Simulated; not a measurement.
# C, C215 defect cell: relaxing cell and atoms, single point and relaxing the atoms, part 3 of 4

The task, for C, C215 defect cell: 4 runs in a chain (relaxing cell and atoms, single point and relaxing the atoms).

DFT PBEsol, scalar-relativistic, plane waves, PAW. Earlier steps stand in the parts before.

## 4. Relaxing the atoms: C215 defect cell

It takes the final geometry of step 3: 1 atom is removed.

The input, input.yaml:

```yaml
crystal:
  lattice:
    - [10.6615607022, 0.0, 0.0]
    - [0.0, 10.6615607022, 0.0]
    - [0.0, 0.0, 10.6615607022]
  atoms:
    - { symbol: C, position: [0.8333333333, 0.1666666667, 0.0] }
    - { symbol: C, position: [0.8333333333, 0.0, 0.1666666667] }
    - { symbol: C, position: [0.3333333333, 0.0, 0.0] }
    - { symbol: C, position: [0.5, 0.1666666667, 0.0] }
    - { symbol: C, position: [0.6666666667, 0.3333333333, 0.0] }
    - { symbol: C, position: [0.8333333333, 0.5, 0.0] }
    - { symbol: C, position: [0.5, 0.0, 0.1666666667] }
    - { symbol: C, position: [0.6666666667, 0.1666666667, 0.1666666667] }
    - { symbol: C, position: [0.8333333333, 0.3333333333, 0.1666666667] }
    - { symbol: C, position: [0.6666666667, 0.0, 0.3333333333] }
    - { symbol: C, position: [0.8333333333, 0.1666666667, 0.3333333333] }
    - { symbol: C, position: [0.8333333333, 0.0, 0.5] }
    - { symbol: C, position: [0.0, 0.0, 0.0] }
    - { symbol: C, position: [0.1666666667, 0.1666666667, 0.0] }
    - { symbol: C, position: [0.3333333333, 0.3333333333, 0.0] }
    - { symbol: C, position: [0.5, 0.5, 0.0] }
    - { symbol: C, position: [0.6666666667, 0.6666666667, 0.0] }
    - { symbol: C, position: [0.8333333333, 0.8333333333, 0.0] }
    - { symbol: C, position: [0.1666666667, 0.0, 0.1666666667] }
    - { symbol: C, position: [0.3333333333, 0.1666666667, 0.1666666667] }
    - { symbol: C, position: [0.5, 0.3333333333, 0.1666666667] }
    - { symbol: C, position: [0.6666666667, 0.5, 0.1666666667] }
    - { symbol: C, position: [0.8333333333, 0.6666666667, 0.1666666667] }
    - { symbol: C, position: [0.3333333333, 0.0, 0.3333333333] }
    - { symbol: C, position: [0.5, 0.1666666667, 0.3333333333] }
    - { symbol: C, position: [0.6666666667, 0.3333333333, 0.3333333333] }
    - { symbol: C, position: [0.8333333333, 0.5, 0.3333333333] }
    - { symbol: C, position: [0.5, 0.0, 0.5] }
    - { symbol: C, position: [0.6666666667, 0.1666666667, 0.5] }
    - { symbol: C, position: [0.8333333333, 0.3333333333, 0.5] }
    - { symbol: C, position: [0.6666666667, 0.0, 0.6666666667] }
    - { symbol: C, position: [0.8333333333, 0.1666666667, 0.6666666667] }
    - { symbol: C, position: [0.8333333333, 0.0, 0.8333333333] }
    - { symbol: C, position: [0.0, 0.3333333333, 0.0] }
    - { symbol: C, position: [0.1666666667, 0.5, 0.0] }
    - { symbol: C, position: [0.3333333333, 0.6666666667, 0.0] }
    - { symbol: C, position: [0.5, 0.8333333333, 0.0] }
    - { symbol: C, position: [0.0, 0.1666666667, 0.1666666667] }
    - { symbol: C, position: [0.1666666667, 0.3333333333, 0.1666666667] }
    - { symbol: C, position: [0.3333333333, 0.5, 0.1666666667] }
    - { symbol: C, position: [0.5, 0.6666666667, 0.1666666667] }
    - { symbol: C, position: [0.6666666667, 0.8333333333, 0.1666666667] }
    - { symbol: C, position: [0.0, 0.0, 0.3333333333] }
    - { symbol: C, position: [0.1666666667, 0.1666666667, 0.3333333333] }
    - { symbol: C, position: [0.3333333333, 0.3333333333, 0.3333333333] }
    - { symbol: C, position: [0.5, 0.5, 0.3333333333] }
    - { symbol: C, position: [0.6666666667, 0.6666666667, 0.3333333333] }
    - { symbol: C, position: [0.8333333333, 0.8333333333, 0.3333333333] }
    - { symbol: C, position: [0.1666666667, 0.0, 0.5] }
    - { symbol: C, position: [0.3333333333, 0.1666666667, 0.5] }
    - { symbol: C, position: [0.5, 0.3333333333, 0.5] }
    - { symbol: C, position: [0.6666666667, 0.5, 0.5] }
    - { symbol: C, position: [0.8333333333, 0.6666666667, 0.5] }
    - { symbol: C, position: [0.3333333333, 0.0, 0.6666666667] }
    - { symbol: C, position: [0.5, 0.1666666667, 0.6666666667] }
    - { symbol: C, position: [0.6666666667, 0.3333333333, 0.6666666667] }
    - { symbol: C, position: [0.8333333333, 0.5, 0.6666666667] }
    - { symbol: C, position: [0.5, 0.0, 0.8333333333] }
    - { symbol: C, position: [0.6666666667, 0.1666666667, 0.8333333333] }
    - { symbol: C, position: [0.8333333333, 0.3333333333, 0.8333333333] }
    - { symbol: C, position: [0.0, 0.6666666667, 0.0] }
    - { symbol: C, position: [0.1666666667, 0.8333333333, 0.0] }
    - { symbol: C, position: [0.0, 0.5, 0.1666666667] }
    - { symbol: C, position: [0.1666666667, 0.6666666667, 0.1666666667] }
    - { symbol: C, position: [0.3333333333, 0.8333333333, 0.1666666667] }
    - { symbol: C, position: [0.0, 0.3333333333, 0.3333333333] }
    - { symbol: C, position: [0.1666666667, 0.5, 0.3333333333] }
    - { symbol: C, position: [0.3333333333, 0.6666666667, 0.3333333333] }
    - { symbol: C, position: [0.5, 0.8333333333, 0.3333333333] }
    - { symbol: C, position: [0.0, 0.1666666667, 0.5] }
    - { symbol: C, position: [0.1666666667, 0.3333333333, 0.5] }
    - { symbol: C, position: [0.3333333333, 0.5, 0.5] }
    - { symbol: C, position: [0.5, 0.6666666667, 0.5] }
    - { symbol: C, position: [0.6666666667, 0.8333333333, 0.5] }
    - { symbol: C, position: [0.0, 0.0, 0.6666666667] }
    - { symbol: C, position: [0.1666666667, 0.1666666667, 0.6666666667] }
    - { symbol: C, position: [0.3333333333, 0.3333333333, 0.6666666667] }
    - { symbol: C, position: [0.5, 0.5, 0.6666666667] }
    - { symbol: C, position: [0.6666666667, 0.6666666667, 0.6666666667] }
    - { symbol: C, position: [0.8333333333, 0.8333333333, 0.6666666667] }
    - { symbol: C, position: [0.1666666667, 0.0, 0.8333333333] }
    - { symbol: C, position: [0.3333333333, 0.1666666667, 0.8333333333] }
    - { symbol: C, position: [0.5, 0.3333333333, 0.8333333333] }
    - { symbol: C, position: [0.6666666667, 0.5, 0.8333333333] }
    - { symbol: C, position: [0.8333333333, 0.6666666667, 0.8333333333] }
    - { symbol: C, position: [0.0, 0.8333333333, 0.1666666667] }
    - { symbol: C, position: [0.0, 0.6666666667, 0.3333333333] }
    - { symbol: C, position: [0.1666666667, 0.8333333333, 0.3333333333] }
    - { symbol: C, position: [0.0, 0.5, 0.5] }
    - { symbol: C, position: [0.1666666667, 0.6666666667, 0.5] }
    - { symbol: C, position: [0.3333333333, 0.8333333333, 0.5] }
    - { symbol: C, position: [0.0, 0.3333333333, 0.6666666667] }
    - { symbol: C, position: [0.1666666667, 0.5, 0.6666666667] }
    - { symbol: C, position: [0.3333333333, 0.6666666667, 0.6666666667] }
    - { symbol: C, position: [0.5, 0.8333333333, 0.6666666667] }
    - { symbol: C, position: [0.0, 0.1666666667, 0.8333333333] }
    - { symbol: C, position: [0.1666666667, 0.3333333333, 0.8333333333] }
    - { symbol: C, position: [0.3333333333, 0.5, 0.8333333333] }
    - { symbol: C, position: [0.5, 0.6666666667, 0.8333333333] }
    - { symbol: C, position: [0.6666666667, 0.8333333333, 0.8333333333] }
    - { symbol: C, position: [0.0, 0.8333333333, 0.5] }
    - { symbol: C, position: [0.0, 0.6666666667, 0.6666666667] }
    - { symbol: C, position: [0.1666666667, 0.8333333333, 0.6666666667] }
    - { symbol: C, position: [0.0, 0.5, 0.8333333333] }
    - { symbol: C, position: [0.1666666667, 0.6666666667, 0.8333333333] }
    - { symbol: C, position: [0.3333333333, 0.8333333333, 0.8333333333] }
    - { symbol: C, position: [0.0, 0.8333333333, 0.8333333333] }
    - { symbol: C, position: [0.75, 0.0833333333, 0.0833333333] }
    - { symbol: C, position: [0.9166666667, 0.25, 0.0833333333] }
    - { symbol: C, position: [0.9166666667, 0.0833333333, 0.25] }
    - { symbol: C, position: [0.4166666667, 0.0833333333, 0.0833333333] }
    - { symbol: C, position: [0.5833333333, 0.25, 0.0833333333] }
    - { symbol: C, position: [0.75, 0.4166666667, 0.0833333333] }
    - { symbol: C, position: [0.9166666667, 0.5833333333, 0.0833333333] }
    - { symbol: C, position: [0.5833333333, 0.0833333333, 0.25] }
    - { symbol: C, position: [0.75, 0.25, 0.25] }
    - { symbol: C, position: [0.9166666667, 0.4166666667, 0.25] }
    - { symbol: C, position: [0.75, 0.0833333333, 0.4166666667] }
    - { symbol: C, position: [0.9166666667, 0.25, 0.4166666667] }
    - { symbol: C, position: [0.9166666667, 0.0833333333, 0.5833333333] }
    - { symbol: C, position: [0.0833333333, 0.0833333333, 0.0833333333] }
    - { symbol: C, position: [0.25, 0.25, 0.0833333333] }
    - { symbol: C, position: [0.4166666667, 0.4166666667, 0.0833333333] }
    - { symbol: C, position: [0.5833333333, 0.5833333333, 0.0833333333] }
    - { symbol: C, position: [0.75, 0.75, 0.0833333333] }
    - { symbol: C, position: [0.9166666667, 0.9166666667, 0.0833333333] }
    - { symbol: C, position: [0.25, 0.0833333333, 0.25] }
    - { symbol: C, position: [0.4166666667, 0.25, 0.25] }
    - { symbol: C, position: [0.5833333333, 0.4166666667, 0.25] }
    - { symbol: C, position: [0.75, 0.5833333333, 0.25] }
    - { symbol: C, position: [0.9166666667, 0.75, 0.25] }
    - { symbol: C, position: [0.4166666667, 0.0833333333, 0.4166666667] }
    - { symbol: C, position: [0.5833333333, 0.25, 0.4166666667] }
    - { symbol: C, position: [0.75, 0.4166666667, 0.4166666667] }
    - { symbol: C, position: [0.9166666667, 0.5833333333, 0.4166666667] }
    - { symbol: C, position: [0.5833333333, 0.0833333333, 0.5833333333] }
    - { symbol: C, position: [0.75, 0.25, 0.5833333333] }
    - { symbol: C, position: [0.9166666667, 0.4166666667, 0.5833333333] }
    - { symbol: C, position: [0.75, 0.0833333333, 0.75] }
    - { symbol: C, position: [0.9166666667, 0.25, 0.75] }
    - { symbol: C, position: [0.9166666667, 0.0833333333, 0.9166666667] }
    - { symbol: C, position: [0.0833333333, 0.4166666667, 0.0833333333] }
    - { symbol: C, position: [0.25, 0.5833333333, 0.0833333333] }
    - { symbol: C, position: [0.4166666667, 0.75, 0.0833333333] }
    - { symbol: C, position: [0.5833333333, 0.9166666667, 0.0833333333] }
    - { symbol: C, position: [0.0833333333, 0.25, 0.25] }
    - { symbol: C, position: [0.25, 0.4166666667, 0.25] }
    - { symbol: C, position: [0.4166666667, 0.5833333333, 0.25] }
    - { symbol: C, position: [0.5833333333, 0.75, 0.25] }
    - { symbol: C, position: [0.75, 0.9166666667, 0.25] }
    - { symbol: C, position: [0.0833333333, 0.0833333333, 0.4166666667] }
    - { symbol: C, position: [0.25, 0.25, 0.4166666667] }
    - { symbol: C, position: [0.4166666667, 0.4166666667, 0.4166666667] }
    - { symbol: C, position: [0.5833333333, 0.5833333333, 0.4166666667] }
    - { symbol: C, position: [0.75, 0.75, 0.4166666667] }
    - { symbol: C, position: [0.9166666667, 0.9166666667, 0.4166666667] }
    - { symbol: C, position: [0.25, 0.0833333333, 0.5833333333] }
    - { symbol: C, position: [0.4166666667, 0.25, 0.5833333333] }
    - { symbol: C, position: [0.5833333333, 0.4166666667, 0.5833333333] }
    - { symbol: C, position: [0.75, 0.5833333333, 0.5833333333] }
    - { symbol: C, position: [0.9166666667, 0.75, 0.5833333333] }
    - { symbol: C, position: [0.4166666667, 0.0833333333, 0.75] }
    - { symbol: C, position: [0.5833333333, 0.25, 0.75] }
    - { symbol: C, position: [0.75, 0.4166666667, 0.75] }
    - { symbol: C, position: [0.9166666667, 0.5833333333, 0.75] }
    - { symbol: C, position: [0.5833333333, 0.0833333333, 0.9166666667] }
    - { symbol: C, position: [0.75, 0.25, 0.9166666667] }
    - { symbol: C, position: [0.9166666667, 0.4166666667, 0.9166666667] }
    - { symbol: C, position: [0.0833333333, 0.75, 0.0833333333] }
    - { symbol: C, position: [0.25, 0.9166666667, 0.0833333333] }
    - { symbol: C, position: [0.0833333333, 0.5833333333, 0.25] }
    - { symbol: C, position: [0.25, 0.75, 0.25] }
    - { symbol: C, position: [0.4166666667, 0.9166666667, 0.25] }
    - { symbol: C, position: [0.0833333333, 0.4166666667, 0.4166666667] }
    - { symbol: C, position: [0.25, 0.5833333333, 0.4166666667] }
    - { symbol: C, position: [0.4166666667, 0.75, 0.4166666667] }
    - { symbol: C, position: [0.5833333333, 0.9166666667, 0.4166666667] }
    - { symbol: C, position: [0.0833333333, 0.25, 0.5833333333] }
    - { symbol: C, position: [0.25, 0.4166666667, 0.5833333333] }
    - { symbol: C, position: [0.4166666667, 0.5833333333, 0.5833333333] }
    - { symbol: C, position: [0.5833333333, 0.75, 0.5833333333] }
    - { symbol: C, position: [0.75, 0.9166666667, 0.5833333333] }
    - { symbol: C, position: [0.0833333333, 0.0833333333, 0.75] }
    - { symbol: C, position: [0.25, 0.25, 0.75] }
    - { symbol: C, position: [0.4166666667, 0.4166666667, 0.75] }
    - { symbol: C, position: [0.5833333333, 0.5833333333, 0.75] }
    - { symbol: C, position: [0.75, 0.75, 0.75] }
    - { symbol: C, position: [0.9166666667, 0.9166666667, 0.75] }
    - { symbol: C, position: [0.25, 0.0833333333, 0.9166666667] }
    - { symbol: C, position: [0.4166666667, 0.25, 0.9166666667] }
    - { symbol: C, position: [0.5833333333, 0.4166666667, 0.9166666667] }
    - { symbol: C, position: [0.75, 0.5833333333, 0.9166666667] }
    - { symbol: C, position: [0.9166666667, 0.75, 0.9166666667] }
    - { symbol: C, position: [0.0833333333, 0.9166666667, 0.25] }
    - { symbol: C, position: [0.0833333333, 0.75, 0.4166666667] }
    - { symbol: C, position: [0.25, 0.9166666667, 0.4166666667] }
    - { symbol: C, position: [0.0833333333, 0.5833333333, 0.5833333333] }
    - { symbol: C, position: [0.25, 0.75, 0.5833333333] }
    - { symbol: C, position: [0.4166666667, 0.9166666667, 0.5833333333] }
    - { symbol: C, position: [0.0833333333, 0.4166666667, 0.75] }
    - { symbol: C, position: [0.25, 0.5833333333, 0.75] }
    - { symbol: C, position: [0.4166666667, 0.75, 0.75] }
    - { symbol: C, position: [0.5833333333, 0.9166666667, 0.75] }
    - { symbol: C, position: [0.0833333333, 0.25, 0.9166666667] }
    - { symbol: C, position: [0.25, 0.4166666667, 0.9166666667] }
    - { symbol: C, position: [0.4166666667, 0.5833333333, 0.9166666667] }
    - { symbol: C, position: [0.5833333333, 0.75, 0.9166666667] }
    - { symbol: C, position: [0.75, 0.9166666667, 0.9166666667] }
    - { symbol: C, position: [0.0833333333, 0.9166666667, 0.5833333333] }
    - { symbol: C, position: [0.0833333333, 0.75, 0.75] }
    - { symbol: C, position: [0.25, 0.9166666667, 0.75] }
    - { symbol: C, position: [0.0833333333, 0.5833333333, 0.9166666667] }
    - { symbol: C, position: [0.25, 0.75, 0.9166666667] }
    - { symbol: C, position: [0.4166666667, 0.9166666667, 0.9166666667] }
    - { symbol: C, position: [0.0833333333, 0.9166666667, 0.9166666667] }
scf:
  occupations: { method: gaussian, width: 0.02 }
output:
  forces: true
  stress: false
  eigenvalues: true
hamiltonian:
  xc: pbesol
kpoints:
  mp_grid: { grid: [1, 1, 1] }
relax:
  f_tol: 0.02
  adjacent_minimum: "off"
```

Run with:

```console
> dft run input.yaml --threads 4 --pin off --max-ram 14336MiB --backend cpu --events-out ev --progress --plain --runs-dir out
```

The log of the run:

```text
Warning: RAYON_NUM_THREADS=4 ignored (pool sized by the plan → 4); use --threads N
[... 6 set-up lines as earlier in the session ...]
Crystal: 215 atoms, lattice volume = 1211.888 Å³
Basis set: ecut = 420 eV, 23703 PW (Γ), exchange–correlation on 144×144×144 points (8 copies of the dense FFT grid, shifted against one another)
Bands: 645, of which v1, the nominal top of the filled ones, is band 430 counted from 1 (429 counted from 0)
Symmetry: 24 space group operations
Space group: P-43m (ITA 215), of the structure as read, at distance tolerance 1.1e-4 Å
k-points: 1
[... 7 set-up lines as earlier in the session ...]
SCF iter   1: F=—  HF=-53024.158918 eV  |F-HF|=—  |Δ(HF+E_count)|=         —  Δρ=6.46e-3  dr2=5.92e-1  ethr=1.77e-3  ⟨swp⟩=6.0  Hψ=2923  notcnv=0  defer=30
preconditioner: auto → Resta (q_TF=auto, 2.577 Å⁻¹)  ε∞=4.4  [insulator: Δε(μ)=1.467 eV  Ē_g=16.944 eV  σ=0.020 eV  W_gap=0.66  n_scr=364 (ndim 8)  ℏωp=31.3 eV  f_vac=0.000  D(μ)=154.26/eV (n_scr^D=2300)  ε∞_Penn≈4.4]
SCF iter   2: F=—  HF=-53024.061654 eV  |F-HF|=—  |Δ(HF+E_count)|=   9.73e-2  Δρ=3.34e-3  dr2=1.58e-1  ethr=6.89e-5  ⟨swp⟩=2.0  Hψ=795  notcnv=0  defer=200
SCF iter   3: F=—  HF=-53024.026971 eV  |F-HF|=—  |Δ(HF+E_count)|=   3.47e-2  Δρ=4.48e-4  dr2=2.19e-3  ethr=1.84e-5  ⟨swp⟩=2.0  Hψ=674  notcnv=0  defer=207
SCF iter   4: F=—  HF=-53024.033657 eV  |F-HF|=—  |Δ(HF+E_count)|=   6.69e-3  Δρ=9.46e-5  dr2=4.89e-5  ethr=2.55e-7  ⟨swp⟩=2.0  Hψ=870  notcnv=0  defer=207
iter 5 did not close the SCF: its close was put off for the readings that it lacked (scf_convergence_deferred on its scf_iter line)
SCF iter   5: F=-53024.033676 eV  HF=-53024.033677 eV  |F-HF|=5.58e-7  |Δ(HF+E_count)|=   2.01e-5  Δρ=8.29e-6  dr2=9.73e-7  ethr=5.68e-9  ⟨swp⟩=2.0  Hψ=870  notcnv=0  defer=207
SCF iter   6: F=-53024.033677 eV  HF=-53024.033677 eV  |F-HF|=2.39e-8  |Δ(HF+E_count)|=   1.09e-7  Δρ=1.88e-6  dr2=4.63e-8  ethr=1.13e-10  ⟨swp⟩=12.0  Hψ=3317  notcnv=0
SCF 1 converged in 6 iterations: F = -53024.033677 eV  dr2 = 4.63e-8
relax step   1: F+E_penalty+E_count = -53024.03367672 eV  Δ(F+E_penalty+E_count) = +0.000e0 eV  max|allowed force component| = 1.445e0 eV/Å  Δτ_max = 0.0000 Å  (6 SCF iters, dr2 threshold 1.00e-5 eV, accepted)
[... 13 lines left out ...]
relax step   2: F+E_penalty+E_count = -53024.56457160 eV  Δ(F+E_penalty+E_count) = -5.309e-1 eV  max|allowed force component| = 5.766e-1 eV/Å  Δτ_max = 0.0767 Å  (6 SCF iters, dr2 threshold 1.00e-4 eV, accepted)
[... 34 lines left out ...]
relax step   5: F+E_penalty+E_count = -53024.74490103 eV  Δ(F+E_penalty+E_count) = -6.039e-10 eV  max|allowed force component| = 1.513e-2 eV/Å  Δτ_max = 0.0000 Å  (7 SCF iters, accepted)
SCF converged after 7 iterations
Free energy (F): -53024.744901 eV
Harris-Foulkes:  -53024.744901 eV  (|F-HF|=7.28e-12)
Internal energy: -53024.714049 eV  (E = F + TS)
E sigma→0 (E₀):  -53024.729475 eV
Entropy (-TS):   -0.030852 eV (-0.143 meV/atom)
Fermi energy:    15.041706 eV
--- Per-component energies (eV) ---
  E_band       = 3732.359405
  E_kinetic    = 19849.155069
  E_local      = -13279.688839  (includes V_loc(G=0)·N_el)
  E_nonlocal   = 5753.812917
[... 395 lines left out ...]
    - { symbol: C, position: [0.5830876004776001, 0.25071645068737874, 0.7492835493126211] }
    - { symbol: C, position: [0.74998812362601, 0.41660096692797244, 0.750072197732361] }
    - { symbol: C, position: [0.9167474824256798, 0.5831649859095182, 0.7499191842409864] }
    - { symbol: C, position: [0.5770602488149733, 0.08960641785169328, 0.9103935821483066] }
    - { symbol: C, position: [0.7496758907685608, 0.24970053600432798, 0.9169907758981056] }
    - { symbol: C, position: [0.9165944689343053, 0.41660096692797244, 0.9166785430406564] }
    - { symbol: C, position: [0.08326763359463912, 0.750072197732361, 0.08332145695934344] }
    - { symbol: C, position: [0.2499617390404386, 0.9166997262899831, 0.08330027371001673] }
    - { symbol: C, position: [0.08327565192725114, 0.5833910147394153, 0.250017510387336] }
    - { symbol: C, position: [0.24983165257618492, 0.7499191842409864, 0.25008081575901353] }
    - { symbol: C, position: [0.4159502159792877, 0.9164209338109336, 0.25071645068737874] }
    - { symbol: C, position: [0.08335972477359638, 0.4166930581069298, 0.4166930581069298] }
    - { symbol: C, position: [0.24997360855973683, 0.5833069418930701, 0.4166930581069298] }
    - { symbol: C, position: [0.41658585090765293, 0.7499191842409864, 0.41683501409048174] }
    - { symbol: C, position: [0.5833663929566498, 0.9166997262899831, 0.41670492762622796] }
    - { symbol: C, position: [0.08327565192725114, 0.250017510387336, 0.5833910147394153] }
    - { symbol: C, position: [0.24997360855973683, 0.4166930581069298, 0.5833069418930701] }
    - { symbol: C, position: [0.4166491562793305, 0.5833910147394153, 0.5833910147394153] }
    - { symbol: C, position: [0.5833452097073232, 0.750072197732361, 0.5833990330720275] }
    - { symbol: C, position: [0.7499669403766832, 0.9166997262899831, 0.5832950723737719] }
    - { symbol: C, position: [0.08326763359463912, 0.08332145695934344, 0.750072197732361] }
    - { symbol: C, position: [0.24983165257618492, 0.25008081575901353, 0.7499191842409864] }
    - { symbol: C, position: [0.41658585090765293, 0.41683501409048174, 0.7499191842409864] }
    - { symbol: C, position: [0.5833452097073232, 0.5833990330720275, 0.750072197732361] }
    - { symbol: C, position: [0.7502457328557329, 0.7492835493126211, 0.7492835493126211] }
    - { symbol: C, position: [0.9173831173540452, 0.9164209338109336, 0.7492835493126211] }
    - { symbol: C, position: [0.2499617390404386, 0.08330027371001673, 0.9166997262899831] }
    - { symbol: C, position: [0.4159502159792877, 0.25071645068737874, 0.9164209338109336] }
    - { symbol: C, position: [0.5833663929566498, 0.41670492762622796, 0.9166997262899831] }
    - { symbol: C, position: [0.7499669403766832, 0.5832950723737719, 0.9166997262899831] }
    - { symbol: C, position: [0.9173831173540452, 0.7492835493126211, 0.9164209338109336] }
    - { symbol: C, position: [0.08326763359463912, 0.9166785430406564, 0.2499278022676389] }
    - { symbol: C, position: [0.08327565192725114, 0.7499824896126639, 0.41660898526058454] }
    - { symbol: C, position: [0.2498836712747038, 0.9165933732012093, 0.4167829953919628] }
    - { symbol: C, position: [0.08335972477359638, 0.5833069418930701, 0.5833069418930701] }
    - { symbol: C, position: [0.2500576814060821, 0.7499824896126639, 0.5833910147394153] }
    - { symbol: C, position: [0.41673886439902763, 0.9166785430406564, 0.5833990330720275] }
    - { symbol: C, position: [0.08327565192725114, 0.41660898526058454, 0.7499824896126639] }
    - { symbol: C, position: [0.2500576814060821, 0.5833910147394153, 0.7499824896126639] }
    - { symbol: C, position: [0.41683408555195384, 0.7501674188852873, 0.7501674188852873] }
    - { symbol: C, position: [0.5836574425647723, 0.9169907758981056, 0.7502994639956718] }
    - { symbol: C, position: [0.08326763359463912, 0.2499278022676389, 0.9166785430406564] }
    - { symbol: C, position: [0.2498836712747038, 0.4167829953919628, 0.9165933732012093] }
    - { symbol: C, position: [0.41673886439902763, 0.5833990330720275, 0.9166785430406564] }
    - { symbol: C, position: [0.5836574425647723, 0.7502994639956718, 0.9169907758981056] }
    - { symbol: C, position: [0.75627308451836, 0.9103935821483066, 0.9103935821483066] }
    - { symbol: C, position: [0.0834496620586294, 0.9165933732012093, 0.583217004608037] }
    - { symbol: C, position: [0.08350168075714828, 0.7499191842409864, 0.7499191842409864] }
    - { symbol: C, position: [0.2500656997386941, 0.9166785430406564, 0.750072197732361] }
    - { symbol: C, position: [0.0834496620586294, 0.583217004608037, 0.9165933732012093] }
    - { symbol: C, position: [0.2500656997386941, 0.750072197732361, 0.9166785430406564] }
    - { symbol: C, position: [0.41696613066233856, 0.9169907758981056, 0.9169907758981056] }
    - { symbol: C, position: [0.0833715942928946, 0.9166997262899831, 0.9166997262899831] }
```

Run time: 74 s. Hardware: 4 threads of Intel Xeon Platinum 8488C (Sapphire Rapids), shared host; peak memory 2.2 GiB.

Relaxation path:

```csv
step,energy from step 1 (eV/cell),largest force component (eV/Å)
1,0.0000,1.4452
2,-0.5309,0.5766
3,-0.6907,0.1500
4,-0.7112,0.0151
5,-0.7112,0.0151
```

Step 1 is the start.

(Continued in part 4 of 4.)
